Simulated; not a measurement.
**K3SN3: a trial structure relaxed**

Computed with an electronic-structure code (DFT PBE, scalar-relativistic, plane waves, PAW, unless a step's input says otherwise).

### 1 The structure to begin with

The structure is cubic, space group Pm-3m (No. 221). The conventional cell has a = 5.491 Å, b = 5.491 Å, c = 5.491 Å, α = 90.00°, β = 90.00°, γ = 90.00°. K (site symmetry 4/mmm) is surrounded by 2 S at 2.75 Å and 4 N at 2.75 Å. S (site symmetry m-3m) has 6 K at 2.75 Å as nearest neighbours. N (site symmetry 4/mmm) has 4 K at 2.75 Å as nearest neighbours.

As a file:

```cif
data_structure
_symmetry_space_group_name_H-M 'P 1'
_symmetry_Int_Tables_number 1
_cell_length_a 5.4911
_cell_length_b 5.4911
_cell_length_c 5.4911
_cell_angle_alpha 90.000
_cell_angle_beta 90.000
_cell_angle_gamma 90.000
_cell_volume 165.56
loop_
_atom_site_label
_atom_site_type_symbol
_atom_site_fract_x
_atom_site_fract_y
_atom_site_fract_z
_atom_site_occupancy
K1 K 0.50000 0.50000 0.00000 1
K2 K 0.00000 0.50000 0.50000 1
K3 K 0.50000 0.00000 0.50000 1
S1 S 0.50000 0.50000 0.50000 1
N1 N 0.50000 0.00000 0.00000 1
N2 N 0.00000 0.50000 0.00000 1
N3 N 0.00000 0.00000 0.50000 1
```

A structure generator made this guess: species swapped into a database cell of Ce3GaBr3 (Pm-3m, No. 221), with K on the Ce sites, S on the Ga sites and N on the Br sites. Lengths come from tabulated atomic sizes and are only a guess.

### 2 A first look at the guess

input.yaml reads:

```yaml
crystal:
  lattice:
    - [5.4910523, 0.0, 0.0]
    - [0.0, 5.4910523, 0.0]
    - [0.0, 0.0, 5.4910523]
  atoms:
    - { symbol: K, position: [0.5, 0.5, 0.0] }
    - { symbol: K, position: [0.0, 0.5, 0.5] }
    - { symbol: K, position: [0.5, 0.0, 0.5] }
    - { symbol: S, position: [0.5, 0.5, 0.5] }
    - { symbol: "N", position: [0.5, 0.0, 0.0] }
    - { symbol: "N", position: [0.0, 0.5, 0.0] }
    - { symbol: "N", position: [0.0, 0.0, 0.5] }
basis:
  ecutwfc: 420
kpoints:
  mp_grid: { grid: [4, 4, 4] }
hamiltonian:
  xc: pbe
scf:
  occupations: { method: gaussian, width: 0.1 }
  lower_state_search: "off"
output:
  forces: true
  stress: true
  eigenvalues: true
```

Launch:

```console
$ dft run input.yaml --threads 1 --pin off --max-ram 2048MiB --backend cpu --events-out ev --progress --plain --runs-dir out
```

**Question.** How long does this run take on 1 thread of Arm Neoverse N1, shared host, and how much memory does it need?

About 6.8 s, with a peak of 0.37 GiB.
